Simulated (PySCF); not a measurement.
**RhO₂⁻: relaxation and vibrations of the triplet**

Aim: relax RhO₂⁻ as a triplet from a hand-made bent geometry, check by its vibrations whether the end is a minimum, and collect its spectrum and constants.

Method: B3LYP, basis Rh def2-SVPD with ECP28, O def2-SVPD, scalar-relativistic core potentials, no spin–orbit coupling, density fitting; program: PySCF 2.14.0.

### Step 1. The system as given

3 atoms, charge -1, spin multiplicity 3.

Bond lengths: Rh1–O2 1.670 Å, Rh1–O3 1.670 Å. Angles: O2–Rh1–O3 110.0°.

```xyz
3
charge -1 multiplicity 3
Rh    0.0000    0.0000   -0.2272
O     1.3680    0.0000    0.7307
O    -1.3680    0.0000    0.7307
```

### Step 2. Bent start, triplet: relaxation

The steps below are one call of a driver around PySCF. For each, scf.py gives the equivalent set-up of the SCF; relaxations use the driver's own optimiser. Before each start the driver seeks the lowest SCF state from one or more starting densities and follows internal instabilities, so scf.py alone need not reach the same state.

The program finds C2v symmetry in the start, which this walk keeps. Threshold on the gradient: 0.0003 Eh/bohr, with a further test on the energy change.

scf.py reads:

```python
from pyscf import gto, scf, dft
mol = gto.M(atom='''
Rh     0.000000     0.000000    -0.227162
O      1.368000    -0.000000     0.730738
O     -1.368000     0.000000     0.730738''',
    basis={'Rh': 'def2-SVPD', 'O': 'def2-SVPD'},
    ecp={'Rh': 'def2-SVPD'},
    charge=-1, spin=2)
mf = dft.UKS(mol, xc='B3LYP')
mf.grids.atom_grid = (50, 194)
aux = {'Rh': 'def2-universal-JKFIT', 'O': 'def2-universal-JKFIT'}
mf = mf.density_fit(auxbasis=aux)
mf.kernel()
```

Energy and gradient, step by step:

| step | energy (Eh) | change (kJ/mol) | largest symmetric gradient (Eh/bohr) |
| --- | --- | --- | --- |
| 0 | -260.875445 | 0.00 | 0.07270 |
| 1 | -260.893102 | -46.36 | 0.03386 |
| 2 | -260.898579 | -60.74 | 0.03239 |
| 3 | -260.904590 | -76.52 | 0.01894 |
| 4 | -260.905931 | -80.04 | 0.00728 |
| 5 | -260.906211 | -80.78 | 0.00092 |
| 6 | -260.906228 | -80.82 | 0.00029 |
| 7 | -260.906229 | -80.82 | 0.00002 |

The walk needed 12 s of wall time on 4 threads, shared host.

Geometry (Å) and forces (eV/Å) at some steps:

```
step 0
Rh   0.000   0.000  -0.227   0.000   0.000  -2.441
O    1.368   0.000   0.731   3.738   0.000   1.221
O   -1.368   0.000   0.731  -3.738   0.000   1.221
step 1
Rh   0.000   0.000  -0.194   0.000   0.000   1.741
O    1.510   0.000   0.714  -0.061   0.000  -0.871
O   -1.510   0.000   0.714   0.061   0.000  -0.871
step 4
Rh   0.000   0.000   0.061   0.000   0.000   0.374
O    1.680   0.000   0.587  -0.295   0.000  -0.187
O   -1.680   0.000   0.587   0.295   0.000  -0.187
step 7
Rh   0.000   0.000   0.102   0.000   0.000   0.000
O    1.691   0.000   0.566   0.001   0.000   0.000
O   -1.691   0.000   0.566  -0.001   0.000   0.000
```

It settles in C2v symmetry, 80.8 kJ/mol below the start, after 7 steps: Rh–O 1.753 Å (×2); O–Rh–O 149.3°.

### Step 3. Frequencies

On the finer grid the gradient is checked again; gradients at displacements of ±0.01 bohr then give force constants and infrared intensities.

Changes to scf.py since step 2:

```diff
@@ -3,3 +3,3 @@
-Rh     0.000000     0.000000    -0.227162
-O      1.368000    -0.000000     0.730738
-O     -1.368000     0.000000     0.730738''',
+Rh    -0.000000    -0.000000    -0.106628
+O      1.692422    -0.000000     0.352505
+O     -1.692422     0.000000     0.352505''',
@@ -10 +10 @@
-mf.grids.atom_grid = (50, 194)
+mf.grids.atom_grid = (75, 302)
```

The driver hands on the density of the step before, so the log starts near convergence.

Log of the central SCF (cycles and frontier levels):

```text
init E= -260.906316456473
[... the frontier-level lines of each cycle are left out ...]
cycle= 1 E= -260.906316456467  delta_E= 5.34e-12  |g|= 3.91e-06  |ddm|= 4.32e-06
Extra cycle  E= -260.906316456382  delta_E= 8.51e-11  |g|= 1.5e-05  |ddm|= 1.38e-05
converged SCF energy = -260.906316456382  <S^2> = 2.0077693  2S+1 = 3.0051751
```

The whole step took 20 s.

Geometry: C2v; Rh–O 1.754 Å (×2); O–Rh–O 149.6°.

Modes, for the most abundant isotopes:

```csv
symmetry,ω (cm⁻¹),IR (km/mol),μ (u)
a1,156,21.5,19.44
a1,821,28.4,16.37
b2,822,442,19.74
```

No imaginary mode, so this is a minimum.

Properties at this point:

```yaml
Dipole_moment_about_the_centre_of_mass: 1.64 D
Highest_occupied_level: -0.36 eV
Lowest_empty_level: 1.45 eV
Rotational_constants: 3.277, 0.184, 0.1742 cm⁻¹
Zero-point_energy: 10.8 kJ/mol
Principal_polarisabilities: 51.5, 51.7, 84.4 bohr³
Principal_traceless_quadrupole_moments_about_the_centre_of_mass: -16.79, 8.00, 8.79 D Å
Entropy_at_298.15_K_and_1_bar_electronic_part_spin_only: 279.0 J/(mol K)
Heat_capacity_Cp_at_298.15_K: 46.3 J/(mol K)
Enthalpy_at_298.15_K_above_0_K: 11.96 kJ/mol
Rotational_symmetry_number: 2
Spin_squared_⟨S²⟩: 2.008
```

Charges (e) and bond orders:

| atom | Mulliken | Löwdin | polar tensor | spin (Mulliken) | Mayer order to Rh1 |
| --- | --- | --- | --- | --- | --- |
| Rh1 | 0.91 | 0.42 | 0.90 | 1.50 | – |
| O2,3 | -0.96 | -0.71 | -0.95 | 0.25 | 1.13 |

Mulliken populations on Rh1 (outside its core potential): s 2.57, p 6.01, d 7.49, f 0.02.

### Step 4. Results

| quantity | value |
| --- | --- |
| minimum | triplet, C2v |
| geometry | Rh–O 1.754 Å (×2); O–Rh–O 149.6° |
| wavenumbers (cm⁻¹) | 156 (a1), 821 (a1), 822 (b2) |
| dipole moment (centre of mass) | 1.64 D |
| highest occupied, lowest empty level (either spin) | -0.36, 1.45 eV |
| polar-tensor charge of Rh1 | +0.90 e |
| zero-point energy | 10.8 kJ/mol |
| entropy at 298.15 K | 279.0 J/(mol K) |
| ⟨S²⟩ | 2.008 |

What this shows: The bent start keeps its C2v symmetry and ends in a minimum. In the infrared the band at 822 cm⁻¹ (b2, stretch) leads. Most of the spin sits on Rh1 (Mulliken spin 1.50, against 2 for the whole molecule). Other starts or spin states, not run here, may lie lower. One determinant may miss the lowest occupation of an open d or f shell.

The search up to here took 40 s.
